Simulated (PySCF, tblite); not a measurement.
# FeH₂S₂ (quintet): changes of charge

What do calculations give for the changes of charge of FeH₂S₂ (quintet) (`[SH][Fe][SH]`)?

Programs: tblite 0.8.0 and PySCF 2.14.0, with routines of our own; each step states its level. All values are computed. Atoms count from 0.

### Step 1. The system as given

5 atoms, charge 0, multiplicity 5; geometry from: start built from the parent or by distance geometry.

### Step 2. Optimising the geometry with GFN2-xTB

What the job is given:

```
{"job": {"kind": "relax", "xc": "GFN2-xTB", "basis": "xTB"}, "charge": 0, "multiplicity": 5}
Fe    -0.497700     0.059900    -0.103800
S      0.281800     0.227500     1.810800
H      1.226500     0.234200     2.780900
S      0.170200    -0.204700    -2.171900
H     -1.163600    -0.311200    -2.350400
```

The run is started by

```
> OMP_NUM_THREADS=1 python redox_run.py task.json out
```

One launch serves the whole session: the jobs run in the order shown.

Standard output:

```text
step      E/eV     max force
  0    -287.90639    1.059
  1    -287.92360    0.339
  2    -287.92551    0.041
  3    -287.92555    0.027
  4    -287.92561    0.033
  5    -287.92570    0.050
  6    -287.92581    0.053
  7    -287.92591    0.036
  8    -287.92598    0.028
  9    -287.92603    0.030
 10    -287.92608    0.022
 11    -287.92611    0.019
 12    -287.92612    0.015
 13    -287.92613    0.010
```

Along the way:

| step | energy from step 0 (eV) | largest force (eV/Å) |
| --- | --- | --- |
| 0 | 0.0000 | 1.0592 |
| 1 | -0.0172 | 0.3388 |
| 2 | -0.0191 | 0.0414 |
| 3 | -0.0192 | 0.0266 |
| 4 | -0.0192 | 0.0330 |
| 5 | -0.0193 | 0.0498 |
| 6 | -0.0194 | 0.0530 |
| 7 | -0.0195 | 0.0358 |
| 8 | -0.0196 | 0.0279 |
| 9 | -0.0196 | 0.0299 |
| 10 | -0.0197 | 0.0216 |
| 11 | -0.0197 | 0.0194 |
| 12 | -0.0197 | 0.0148 |
| 13 | -0.0197 | 0.0100 |

Distances of close pairs at the start and the end, largest changes first:

| bond | before (Å) | after (Å) | change (Å) |
| --- | --- | --- | --- |
| S1–H2 | 1.354 | 1.316 | -0.038 |
| Fe0–S1 | 2.074 | 2.100 | +0.026 |
| Fe0–S3 | 2.189 | 2.183 | -0.006 |
| S3–H4 | 1.350 | 1.351 | +0.001 |

The next job starts from the end point, and lists it.

### Step 3. Harmonic vibrations with GFN2-xTB

What the job is given:

```
{"job": {"kind": "ir", "xc": "GFN2-xTB", "basis": "xTB"}, "charge": 0, "multiplicity": 5}
Fe    -0.507513     0.067825    -0.105765
S      0.300272     0.207390     1.827505
H      1.217822     0.247992     2.770567
S      0.169544    -0.210210    -2.162868
H     -1.162881    -0.307292    -2.363799
```

Standard output:

```text
mode    cm-1     km/mol
  1      52.8      8.29
  2      86.3     21.00
  3     212.7     56.59
  4     289.0     17.66
  5     297.7     42.01
  6     346.8     24.61
  7     413.0     33.08
  8    2244.0    162.32
  9    2518.0     54.40
ZPE 38.641  H(298)-E 58.141  G(298)-E -45.587 kJ/mol  S 347.91 J/(mol K)
```

Which atoms move in the most intense modes:

| cm⁻¹ | km/mol | atoms |
| --- | --- | --- |
| 86 | 21.0 | H4 91 % |
| 213 | 56.6 | H2 76 %, S1 17 % |
| 289 | 17.7 | S3 47 %, H4 23 %, Fe0 16 %, S1 11 % |
| 298 | 42.0 | H2 88 % |
| 347 | 24.6 | H4 69 %, S3 19 % |
| 413 | 33.1 | S1 45 %, Fe0 42 % |
| 2244 | 162.3 | H4 97 % |
| 2518 | 54.4 | H2 97 % |

### Step 4. Optimising the geometry at BP86-D3(BJ)/def2-SVP

What the job is given:

```
{"job": {"xc": "BP86", "basis": "def2-SVP", "d3": "d3bj", "grid": 1, "kind": "geom"}, "charge": 0, "multiplicity": 5}
Fe    -0.507513     0.067825    -0.105765
S      0.300272     0.207390     1.827505
H      1.217822     0.247992     2.770567
S      0.169544    -0.210210    -2.162868
H     -1.162881    -0.307292    -2.363799
```

Standard output:

```text
step   0  E = -2061.18252388  max force = 0.028025
step   1  E = -2061.19193476  max force = 0.014205
step   2  E = -2061.19631843  max force = 0.015057
step   3  E = -2061.20113464  max force = 0.016502
step   4  E = -2061.21443537  max force = 0.004801
step   5  E = -2061.21472723  max force = 0.001677
step   6  E = -2061.21482641  max force = 0.000875
step   7  E = -2061.21494795  max force = 0.000907
step   8  E = -2061.21497331  max force = 0.000811
step   9  E = -2061.21497831  max force = 0.000716
step  10  E = -2061.21498308  max force = 0.000599
step  11  E = -2061.21499345  max force = 0.000498
step  12  E = -2061.21500977  max force = 0.000430
step  13  E = -2061.21502739  max force = 0.000258
step  14  E = -2061.21503719  max force = 0.000303
optimisation converged
```

Wall time 2.2 min (1 thread of Arm Neoverse V1, shared host).

Along the way:

| step | energy from step 0 (eV) | largest force component (eV/Å) |
| --- | --- | --- |
| 0 | 0.0000 | 1.4411 |
| 1 | -0.2561 | 0.7305 |
| 2 | -0.3754 | 0.7743 |
| 3 | -0.5064 | 0.8486 |
| 4 | -0.8684 | 0.2469 |
| 5 | -0.8763 | 0.0862 |
| 6 | -0.8790 | 0.0450 |
| 7 | -0.8823 | 0.0466 |
| 8 | -0.8830 | 0.0417 |
| 9 | -0.8831 | 0.0368 |
| 10 | -0.8833 | 0.0308 |
| 11 | -0.8835 | 0.0256 |
| 12 | -0.8840 | 0.0221 |
| 13 | -0.8845 | 0.0133 |
| 14 | -0.8847 | 0.0156 |

Close pairs (by a distance rule), those that changed most:

| bond | before (Å) | after (Å) | change (Å) |
| --- | --- | --- | --- |
| Fe0–S1 | 2.100 | 2.207 | +0.107 |
| S1–H2 | 1.316 | 1.373 | +0.056 |
| S3–H4 | 1.351 | 1.373 | +0.022 |
| Fe0–S3 | 2.183 | 2.203 | +0.020 |

The final coordinates are the input of the step that follows.

| at the end point | value |
| --- | --- |
| rotational constants (GHz, main isotopes) | 130.0, 1.579, 1.560 |
| dipole moment (D) | 0.22 |
| ⟨S²⟩ | 6.012 |

### Step 5. Single point (FeH2S2 (quintet)): wB97X-D3(BJ)/ma-def2-SVP

Geometry: BP86-D3(BJ)/def2-SVP.

What the job is given:

```
{"job": {"kind": "sp", "xc": "wB97X", "basis": "ma-def2-SVP", "d3": "d3bj", "grid": 2}, "charge": 0, "multiplicity": 5}
Fe    -0.063185     0.017792     0.014716
S     -0.028615     0.288840     2.205117
H      1.342330     0.275010     2.140617
S      0.069048    -0.272561    -2.165070
H     -1.302365    -0.303417    -2.229723
```

Standard output:

```text
coarse grid: 25032 points
cycle   1  E = -2046.4941000749  dE =  1.302e+01  |g| = 3.261e+00  |ddm| = 5.747e+01
cycle   2  E = -2025.6497390814  dE =  2.084e+01  |g| = 4.949e+00  |ddm| = 5.691e+01
cycle   3  E = -2052.9087635688  dE = -2.726e+01  |g| = 3.728e+00  |ddm| = 9.919e+00
cycle   4  E = -2054.7552707197  dE = -1.847e+00  |g| = 3.427e+00  |ddm| = 8.121e-01
cycle   5  E = -2054.4301384277  dE =  3.251e-01  |g| = 3.540e+00  |ddm| = 7.970e-01
cycle   6  E = -2054.6486044010  dE = -2.185e-01  |g| = 3.507e+00  |ddm| = 1.694e-01
cycle   7  E = -2054.4651909695  dE =  1.834e-01  |g| = 3.543e+00  |ddm| = 4.175e-01
cycle   8  E = -2054.4616966777  dE =  3.494e-03  |g| = 3.549e+00  |ddm| = 2.904e-01
cycle   9  E = -2054.8910433289  dE = -4.293e-01  |g| = 3.476e+00  |ddm| = 3.487e-01
cycle  10  E = -2041.5574509073  dE =  1.333e+01  |g| = 3.983e+00  |ddm| = 5.532e+01
cycle  11  E = -2055.1554719609  dE = -1.360e+01  |g| = 3.403e+00  |ddm| = 5.520e+01
...
cycle  45  E = -2060.9370202221  dE = -7.518e-06  |g| = 4.782e-04  |ddm| = 9.877e-03
cycle  46  E = -2060.9370382658  dE = -1.804e-05  |g| = 4.338e-04  |ddm| = 3.095e-02
cycle  47  E = -2060.9370445697  dE = -6.304e-06  |g| = 3.162e-04  |ddm| = 1.661e-02
cycle  48  E = -2060.9370475809  dE = -3.011e-06  |g| = 2.258e-04  |ddm| = 1.365e-02
cycle  49  E = -2060.9370493738  dE = -1.793e-06  |g| = 1.859e-04  |ddm| = 1.026e-02
cycle  50  E = -2060.9370497506  dE = -3.768e-07  |g| = 1.569e-04  |ddm| = 3.943e-03
cycle  51  E = -2060.9370504322  dE = -6.816e-07  |g| = 1.227e-04  |ddm| = 4.780e-03
cycle  52  E = -2060.9370508880  dE = -4.558e-07  |g| = 8.254e-05  |ddm| = 3.686e-03
cycle  53  E = -2060.9370511114  dE = -2.234e-07  |g| = 4.705e-05  |ddm| = 4.281e-03
cycle  54  E = -2060.9370511043  dE =  7.163e-09  |g| = 4.032e-05  |ddm| = 3.358e-03
converged SCF energy = -2060.9370511043
```

Wall time 82 s (1 thread of Arm Neoverse V1, shared host).

### Step 6. Single point (FeH2S2+ (quartet)): wB97X-D3(BJ)/ma-def2-SVP

Geometry: BP86-D3(BJ)/def2-SVP, that of another charge or spin state.

What the job is given:

```
{"job": {"kind": "sp", "xc": "wB97X", "basis": "ma-def2-SVP", "d3": "d3bj", "grid": 2}, "charge": 1, "multiplicity": 4}
Fe    -0.063185     0.017792     0.014716
S     -0.028615     0.288840     2.205117
H      1.342330     0.275010     2.140617
S      0.069048    -0.272561    -2.165070
H     -1.302365    -0.303417    -2.229723
```

Standard output:

```text
final grid: 47496 points
cycle   1  E = -2060.5822104071  dE = -1.083e-06  |g| = 5.772e-04  |ddm| = 1.742e-03
cycle   2  E = -2060.5822115313  dE = -1.124e-06  |g| = 4.404e-04  |ddm| = 1.823e-03
cycle   3  E = -2060.5822125115  dE = -9.802e-07  |g| = 5.847e-04  |ddm| = 1.519e-03
cycle   4  E = -2060.5822031384  dE =  9.373e-06  |g| = 4.602e-04  |ddm| = 1.522e-02
cycle   5  E = -2060.5821959289  dE =  7.209e-06  |g| = 3.856e-04  |ddm| = 1.597e-02
cycle   6  E = -2060.5821929368  dE =  2.992e-06  |g| = 2.982e-04  |ddm| = 1.054e-02
cycle   7  E = -2060.5821927524  dE =  1.845e-07  |g| = 2.719e-04  |ddm| = 3.581e-03
cycle   8  E = -2060.5821930535  dE = -3.011e-07  |g| = 2.620e-04  |ddm| = 2.203e-03
cycle   9  E = -2060.5821941812  dE = -1.128e-06  |g| = 2.544e-04  |ddm| = 2.845e-03
cycle  10  E = -2060.5821962304  dE = -2.049e-06  |g| = 2.407e-04  |ddm| = 5.367e-03
cycle  11  E = -2060.5821997799  dE = -3.550e-06  |g| = 2.201e-04  |ddm| = 1.047e-02
...
cycle  45  E = -2060.5822421271  dE = -2.974e-07  |g| = 4.401e-05  |ddm| = 5.231e-03
cycle  46  E = -2060.5822422839  dE = -1.568e-07  |g| = 3.867e-05  |ddm| = 3.127e-03
cycle  47  E = -2060.5822424321  dE = -1.482e-07  |g| = 3.686e-05  |ddm| = 3.245e-03
cycle  48  E = -2060.5822426222  dE = -1.902e-07  |g| = 3.889e-05  |ddm| = 4.788e-03
cycle  49  E = -2060.5822426516  dE = -2.934e-08  |g| = 3.239e-05  |ddm| = 8.126e-04
cycle  50  E = -2060.5822428351  dE = -1.835e-07  |g| = 3.294e-05  |ddm| = 5.635e-03
cycle  51  E = -2060.5822427888  dE =  4.633e-08  |g| = 3.208e-05  |ddm| = 2.010e-03
cycle  52  E = -2060.5822427649  dE =  2.388e-08  |g| = 2.428e-05  |ddm| = 1.078e-03
cycle  53  E = -2060.5822428067  dE = -4.181e-08  |g| = 2.345e-05  |ddm| = 1.272e-03
cycle  54  E = -2060.5822428007  dE =  5.982e-09  |g| = 2.125e-05  |ddm| = 6.546e-04
converged SCF energy = -2060.5822428007
```

It took 2.6 min on 1 thread of Arm Neoverse V1, shared host; peak memory 0.58 GiB.

### Step 7. Geometry optimisation with GFN2-xTB

This step treats FeH₂S₂+ (quartet).

What the job is given:

```
{"job": {"kind": "relax", "xc": "GFN2-xTB", "basis": "xTB"}, "charge": 1, "multiplicity": 4}
Fe    -0.046900     0.011700     0.009400
S     -0.039300     0.297500     2.182100
H      1.359800     0.267400     2.143800
S      0.066600    -0.257900    -2.185700
H     -1.305600    -0.307300    -2.218400
```

Standard output:

```text
step      E/eV     max force
  0    -276.11151    1.036
  1    -276.14155    0.744
  2    -276.17056    0.464
  3    -276.17758    0.356
  4    -276.19403    0.283
  5    -276.19611    0.272
  6    -276.21138    0.354
  7    -276.22196    0.523
  8    -276.23009    0.411
  9    -276.23924    0.135
 10    -276.24016    0.126
 11    -276.24083    0.122
 12    -276.24230    0.115
 13    -276.24430    0.174
 14    -276.24887    0.283
 15    -276.25539    0.360
 16    -276.26360    0.408
 17    -276.27852    0.453
 18    -276.28867    0.244
 19    -276.29401    0.462
 20    -276.30248    0.335
 21    -276.31460    0.518
 22    -276.32343    0.516
 23    -276.32185    0.715
 24    -276.33532    0.192
 25    -276.33946    0.157
 26    -276.33029    0.673
 27    -276.34501    0.158
 28    -276.34769    0.156
 29    -276.35336    0.351
 30    -276.35977    0.140
 31    -276.36395    0.185
 32    -276.36772    0.193
 33    -276.36914    0.126
 34    -276.37054    0.086
 35    -276.37078    0.050
 36    -276.37101    0.040
 37    -276.37123    0.044
 38    -276.37162    0.056
 39    -276.37206    0.064
 40    -276.37262    0.070
 41    -276.37350    0.097
 42    -276.37534    0.140
 43    -276.37830    0.293
 44    -276.38227    0.249
 45    -276.38363    0.054
 46    -276.38393    0.134
 47    -276.38437    0.085
 48    -276.38471    0.038
 49    -276.38505    0.022
 50    -276.38523    0.022
 51    -276.38534    0.024
 52    -276.38542    0.014
 53    -276.38544    0.004
```

The steps of the relaxation: (not every step is listed)

| step | energy from step 0 (eV) | largest force (eV/Å) |
| --- | --- | --- |
| 0 | 0.0000 | 1.0362 |
| 1 | -0.0300 | 0.7441 |
| 2 | -0.0591 | 0.4637 |
| 3 | -0.0661 | 0.3560 |
| 4 | -0.0825 | 0.2832 |
| 5 | -0.0846 | 0.2724 |
| 6 | -0.0999 | 0.3540 |
| 7 | -0.1105 | 0.5234 |
| 8 | -0.1186 | 0.4115 |
| 12 | -0.1308 | 0.1146 |
| 16 | -0.1521 | 0.4084 |
| 20 | -0.1910 | 0.3350 |
| 24 | -0.2238 | 0.1918 |
| 28 | -0.2362 | 0.1560 |
| 32 | -0.2562 | 0.1927 |
| 36 | -0.2595 | 0.0398 |
| 40 | -0.2611 | 0.0695 |
| 44 | -0.2708 | 0.2492 |
| 48 | -0.2732 | 0.0383 |
| 49 | -0.2735 | 0.0219 |
| 50 | -0.2737 | 0.0219 |
| 51 | -0.2738 | 0.0236 |
| 52 | -0.2739 | 0.0140 |
| 53 | -0.2739 | 0.0037 |

Distances of close pairs at the start and the end, largest changes first:

| bond | before (Å) | after (Å) | change (Å) |
| --- | --- | --- | --- |
| Fe0–S3 | 2.215 | 2.094 | -0.121 |
| Fe0–S1 | 2.191 | 2.094 | -0.097 |
| S1–H2 | 1.400 | 1.330 | -0.070 |
| S3–H4 | 1.373 | 1.330 | -0.043 |

The end geometry stands in the next job.

### Step 8. Vibrational analysis with GFN2-xTB

What the job is given:

```
{"job": {"kind": "ir", "xc": "GFN2-xTB", "basis": "xTB"}, "charge": 1, "multiplicity": 4}
Fe    -0.028262     0.092107    -0.011529
S      0.282827     0.428818     2.031666
H      1.389430     0.061896     2.671939
S     -0.497198     0.201921    -2.048965
H     -1.112340    -0.773374    -2.711824
```

Standard output:

```text
mode    cm-1     km/mol
  1      59.2      0.01
  2      64.1     25.57
  3     197.4    121.30
  4     231.6      1.11
  5     269.0     56.19
  6     338.6      0.62
  7     460.9      2.34
  8    2421.7     23.89
  9    2426.2     18.58
ZPE 38.691  H(298)-E 58.553  G(298)-E -41.781 kJ/mol  S 336.52 J/(mol K)
```

Which atoms move in the most intense modes:

| cm⁻¹ | km/mol | atoms |
| --- | --- | --- |
| 64 | 25.6 | Fe0 29 %, H4 28 %, H2 27 % |
| 197 | 121.3 | H4 43 %, H2 42 % |
| 232 | 1.1 | H2 34 %, H4 34 %, S1 13 %, S3 13 % |
| 269 | 56.2 | H2 43 %, H4 43 % |
| 339 | 0.6 | S1 38 %, S3 38 %, H2 12 %, H4 12 % |
| 461 | 2.3 | Fe0 54 %, S3 22 %, S1 21 % |
| 2422 | 23.9 | H2 53 %, H4 44 % |
| 2426 | 18.6 | H4 53 %, H2 44 % |

### Step 9. Relaxing the molecule at BP86-D3(BJ)/def2-SVP

This step treats FeH₂S₂+ (quartet).

What the job is given:

```
{"job": {"xc": "BP86", "basis": "def2-SVP", "d3": "d3bj", "grid": 1, "kind": "geom"}, "charge": 1, "multiplicity": 4}
Fe    -0.028262     0.092107    -0.011529
S      0.282827     0.428818     2.031666
H      1.389430     0.061896     2.671939
S     -0.497198     0.201921    -2.048965
H     -1.112340    -0.773374    -2.711824
```

Standard output:

```text
step   0  E = -2060.87216817  max force = 0.023691
step   1  E = -2060.88295908  max force = 0.010444
step   2  E = -2060.88942830  max force = 0.005475
step   3  E = -2060.89399381  max force = 0.007577
step   4  E = -2060.89663263  max force = 0.006325
step   5  E = -2060.89707291  max force = 0.001015
step   6  E = -2060.89723252  max force = 0.001797
step   7  E = -2060.89739254  max force = 0.001604
step   8  E = -2060.89751332  max force = 0.000831
step   9  E = -2060.89758332  max force = 0.000720
step  10  E = -2060.89688954  max force = 0.012535
step  11  E = -2060.89923603  max force = 0.006603
step  12  E = -2060.90425515  max force = 0.005448
step  13  E = -2060.90246356  max force = 0.011878
step  14  E = -2060.90657443  max force = 0.002536
step  15  E = -2060.90666908  max force = 0.004108
step  16  E = -2060.90684591  max force = 0.002585
step  17  E = -2060.90691856  max force = 0.001431
step  18  E = -2060.90695980  max force = 0.001571
step  19  E = -2060.90696399  max force = 0.001639
step  20  E = -2060.90697951  max force = 0.001236
step  21  E = -2060.90698914  max force = 0.000545
step  22  E = -2060.90698725  max force = 0.000377
optimisation converged
```

Wall time 4 min (1 thread of Arm Neoverse V1, shared host).

The steps of the relaxation: (the energy doesn't fall at every step)

| step | energy from step 0 (eV) | largest force component (eV/Å) |
| --- | --- | --- |
| 0 | 0.0000 | 1.2182 |
| 1 | -0.2936 | 0.5371 |
| 2 | -0.4697 | 0.2815 |
| 3 | -0.5939 | 0.3896 |
| 4 | -0.6657 | 0.3252 |
| 5 | -0.6777 | 0.0522 |
| 6 | -0.6820 | 0.0924 |
| 7 | -0.6864 | 0.0825 |
| 8 | -0.6897 | 0.0427 |
| 9 | -0.6916 | 0.0370 |
| 10 | -0.6727 | 0.6446 |
| 11 | -0.7366 | 0.3395 |
| 12 | -0.8731 | 0.2801 |
| 13 | -0.8244 | 0.6108 |
| 14 | -0.9362 | 0.1304 |
| 15 | -0.9388 | 0.2112 |
| 16 | -0.9436 | 0.1329 |
| 17 | -0.9456 | 0.0736 |
| 18 | -0.9467 | 0.0808 |
| 19 | -0.9468 | 0.0843 |
| 20 | -0.9473 | 0.0636 |
| 21 | -0.9475 | 0.0280 |
| 22 | -0.9475 | 0.0194 |

Close pairs (by a distance rule), those that changed most:

| bond | before (Å) | after (Å) | change (Å) |
| --- | --- | --- | --- |
| S1–H2 | 1.330 | 1.383 | +0.053 |
| S3–H4 | 1.330 | 1.382 | +0.052 |
| Fe0–S1 | 2.094 | 2.113 | +0.019 |
| Fe0–S3 | 2.094 | 2.111 | +0.017 |

The final coordinates are the input of the step that follows.

| at the end point | value |
| --- | --- |
| rotational constants (GHz, main isotopes) | 9.604, 2.648, 2.131 |
| ⟨S²⟩ | 3.851 |

### Step 10. Single point (FeH2S2 (quintet)): wB97X-D3(BJ)/ma-def2-SVP

Geometry: BP86-D3(BJ)/def2-SVP, that of another charge or spin state.

What the job is given:

```
{"job": {"kind": "sp", "xc": "wB97X", "basis": "ma-def2-SVP", "d3": "d3bj", "grid": 2}, "charge": 0, "multiplicity": 5}
Fe    -0.880314    -0.106212     0.421626
S      0.597663     1.198329     1.182629
H      1.240860     0.128918     1.778689
S     -0.706697     0.040715    -1.676824
H     -0.214790    -1.247039    -1.778573
```

Standard output:

```text
final grid: 47496 points
cycle   1  E = -2060.9057166892  dE = -1.544e-07  |g| = 1.834e-04  |ddm| = 9.709e-04
cycle   2  E = -2060.9057168181  dE = -1.289e-07  |g| = 2.090e-04  |ddm| = 8.549e-04
cycle   3  E = -2060.9057168692  dE = -5.109e-08  |g| = 1.633e-04  |ddm| = 2.414e-04
cycle   4  E = -2060.9057171991  dE = -3.300e-07  |g| = 1.523e-04  |ddm| = 1.761e-03
cycle   5  E = -2060.9057176721  dE = -4.730e-07  |g| = 1.389e-04  |ddm| = 2.707e-03
cycle   6  E = -2060.9057184811  dE = -8.090e-07  |g| = 1.155e-04  |ddm| = 5.417e-03
cycle   7  E = -2060.9057191452  dE = -6.641e-07  |g| = 9.377e-05  |ddm| = 5.821e-03
cycle   8  E = -2060.9057194889  dE = -3.438e-07  |g| = 8.066e-05  |ddm| = 3.942e-03
cycle   9  E = -2060.9057198084  dE = -3.195e-07  |g| = 6.247e-05  |ddm| = 4.787e-03
cycle  10  E = -2060.9057199766  dE = -1.682e-07  |g| = 4.818e-05  |ddm| = 3.470e-03
cycle  11  E = -2060.9057200613  dE = -8.463e-08  |g| = 3.784e-05  |ddm| = 2.407e-03
cycle  12  E = -2060.9057200983  dE = -3.706e-08  |g| = 3.201e-05  |ddm| = 1.350e-03
cycle  13  E = -2060.9057201184  dE = -2.007e-08  |g| = 2.815e-05  |ddm| = 7.944e-04
cycle  14  E = -2060.9057201326  dE = -1.420e-08  |g| = 2.232e-05  |ddm| = 6.053e-04
cycle  15  E = -2060.9057201436  dE = -1.101e-08  |g| = 1.623e-05  |ddm| = 6.064e-04
cycle  16  E = -2060.9057201492  dE = -5.573e-09  |g| = 1.197e-05  |ddm| = 4.848e-04
converged SCF energy = -2060.9057201492
```

Run time: 84 s. Hardware: 1 thread of Arm Neoverse V1, shared host.

### Step 11. Single point (FeH2S2+ (quartet)): wB97X-D3(BJ)/ma-def2-SVP

Geometry: BP86-D3(BJ)/def2-SVP.

What the job is given:

```
{"job": {"kind": "sp", "xc": "wB97X", "basis": "ma-def2-SVP", "d3": "d3bj", "grid": 2}, "charge": 1, "multiplicity": 4}
Fe    -0.880314    -0.106212     0.421626
S      0.597663     1.198329     1.182629
H      1.240860     0.128918     1.778689
S     -0.706697     0.040715    -1.676824
H     -0.214790    -1.247039    -1.778573
```

Standard output:

```text
final grid: 47496 points
cycle   1  E = -2060.5906899484  dE = -1.157e-07  |g| = 1.491e-04  |ddm| = 4.941e-04
cycle   2  E = -2060.5906900500  dE = -1.016e-07  |g| = 1.455e-04  |ddm| = 4.452e-04
cycle   3  E = -2060.5906901309  dE = -8.092e-08  |g| = 1.444e-04  |ddm| = 3.621e-04
cycle   4  E = -2060.5906903882  dE = -2.572e-07  |g| = 1.357e-04  |ddm| = 1.184e-03
cycle   5  E = -2060.5906912410  dE = -8.528e-07  |g| = 1.149e-04  |ddm| = 4.478e-03
cycle   6  E = -2060.5906920483  dE = -8.073e-07  |g| = 9.578e-05  |ddm| = 5.522e-03
cycle   7  E = -2060.5906925298  dE = -4.816e-07  |g| = 7.813e-05  |ddm| = 4.385e-03
cycle   8  E = -2060.5906928093  dE = -2.794e-07  |g| = 6.296e-05  |ddm| = 3.383e-03
cycle   9  E = -2060.5906930021  dE = -1.929e-07  |g| = 4.796e-05  |ddm| = 3.357e-03
cycle  10  E = -2060.5906930784  dE = -7.632e-08  |g| = 3.456e-05  |ddm| = 1.923e-03
cycle  11  E = -2060.5906931192  dE = -4.076e-08  |g| = 2.447e-05  |ddm| = 1.711e-03
cycle  12  E = -2060.5906931306  dE = -1.139e-08  |g| = 1.887e-05  |ddm| = 6.525e-04
cycle  13  E = -2060.5906931352  dE = -4.642e-09  |g| = 1.625e-05  |ddm| = 2.371e-04
converged SCF energy = -2060.5906931352
```

Run time: 84 s. Hardware: 1 thread of Arm Neoverse V1, shared host.

[end of part 1 of 3]
